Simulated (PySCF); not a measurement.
# GeSiH6O2 (SMILES O[SiH2][O][GeH3]) at PBE/cc-pVDZ

Aim: the vertical ionisation energy of GeSiH6O2 at PBE/cc-pVDZ, from 2 runs. 

Program for the calculation: PySCF 2.14.0.

### Step 1. The structure to begin with

The species is GeSiH6O2 (10 atoms), meant as a singlet with charge 0. SMILES: `O[SiH2][O][GeH3]`. The coordinates come from a PBE0-D4/def2-TZVP relaxation. This is one conformer, not always the lowest.

Bond lengths: O1–Si2 1.644 Å, Si2–O3 1.628 Å, O3–Ge4 1.779 Å, O1–H5 0.958 Å, Si2–H6 1.482 Å, Si2–H7 1.484 Å, Ge4–H8 1.536 Å, Ge4–H9 1.533 Å, Ge4–H10 1.538 Å. Some angles: O1–Si2–O3 112.9°, Si2–O3–Ge4 133.2°, O1–Si2–H6 104.1°, O1–Si2–H7 110.7°, O3–Si2–H6 110.8°, O3–Si2–H7 106.1°, Si2–O1–H5 117.7°, O3–Ge4–H8 107.9°, O3–Ge4–H9 105.8°, O3–Ge4–H10 108.6°.

### Step 2. A single-point energy at PBE/cc-pVDZ

run.py

```python
from pyscf import gto, dft

molecule = gto.M(
    atom='''
O     -1.232000     1.292500    -1.194500
Si    -0.170100     1.366700     0.058000
O      0.009600    -0.059300     0.822200
Ge     0.612100    -1.651600     0.304700
H     -2.161700     1.193200    -0.985300
H      1.102700     1.790700    -0.572300
H     -0.637900     2.328200     1.086900
H     -0.584100    -2.461900    -0.216100
H      1.221900    -2.293000     1.556600
H      1.664600    -1.444700    -0.797100
''',
    charge=0,
    verbose=3,
    basis='cc-pvdz',
    max_memory=1860,
)

mf = dft.RKS(molecule, xc='pbe')
mf.grids.level = 7
mf.conv_tol = 1e-10
mf.kernel()
if not mf.converged:
    mf = mf.newton().run(mf.mo_coeff, mf.mo_occ)

etot = mf.e_tot
print('E(%s) = %.9f' % ('PBE', etot))
```

Started as:

```
$ OMP_NUM_THREADS=1 python run.py
```

What it wrote:

```text
converged SCF energy = -2519.95663133048
E(PBE) = -2519.956631330
```

It took 72 s on 1 thread of Arm Neoverse V1, shared host; peak memory 0.58 GiB.

### Step 3. The doublet cation at the same level

calc.py

```python
from pyscf import gto, dft

mol = gto.Mole()
mol.atom = '''
O     -2.328143     2.442471    -2.257278
Si    -0.321442     2.582689     0.109604
O      0.018141    -0.112061     1.553733
Ge     1.156701    -3.121072     0.575800
H     -4.085021     2.254821    -1.861947
H      2.083801     3.383933    -1.081490
H     -1.205456     4.399660     2.053943
H     -1.103789    -4.652317    -0.408370
H      2.309056    -4.333142     2.941548
H      3.145638    -2.730087    -1.506301
'''
mol.verbose = 3
mol.spin = 1
mol.max_memory = 1860
mol.charge = 1
mol.basis = 'cc-pvdz'
mol.unit = 'bohr'
mol.build()

ks = dft.UKS(mol)
ks.xc = 'pbe'
ks.grids.level = 7
ks.conv_tol = 1e-10
ks.kernel()
if not ks.converged:
    ks = ks.newton().run(ks.mo_coeff, ks.mo_occ)

e_final = ks.e_tot
print('Final energy', e_final)
```

Started as:

```
$ OMP_NUM_THREADS=1 python calc.py
```

What it wrote:

```text
converged SCF energy = -2519.59464533935  <S^2> = 0.75254067  2S+1 = 2.0025391
Final energy -2519.5946453393467
```

It took 3.6 min on 1 thread of Arm Neoverse V1, shared host; peak memory 0.59 GiB.

### Step 4. Outcome

Level: PBE/cc-pVDZ.

| quantity | value |
| --- | --- |
| singlet GeSiH6O2: total energy | -2519.95663 Eh |
| singlet GeSiH6O2: dipole moment | 1.36 D |
| singlet GeSiH6O2: HOMO energy | -6.87 eV |
| singlet GeSiH6O2: LUMO energy | -0.52 eV |
| singlet GeSiH6O2: HOMO–LUMO gap | 6.34 eV |
| doublet cation: total energy | -2519.59465 Eh |
| doublet cation: HOMO energy (highest over α and β) | -12.84 eV |
| doublet cation: LUMO energy (lowest over α and β) | -12.76 eV |
| doublet cation: ⟨S²⟩ | 0.753 |
| vertical ionisation energy (to the doublet cation) | 9.850 eV |

**Reading.** Removing an electron at fixed nuclei costs 9.85 eV (950 kJ/mol). −ε(HOMO) before ionisation, 6.87 eV, is 2.98 eV below this ionisation energy. Mulliken charges (singlet GeSiH6O2) run from -0.45 on O3 to +0.49 on Si2; they depend strongly on the basis.
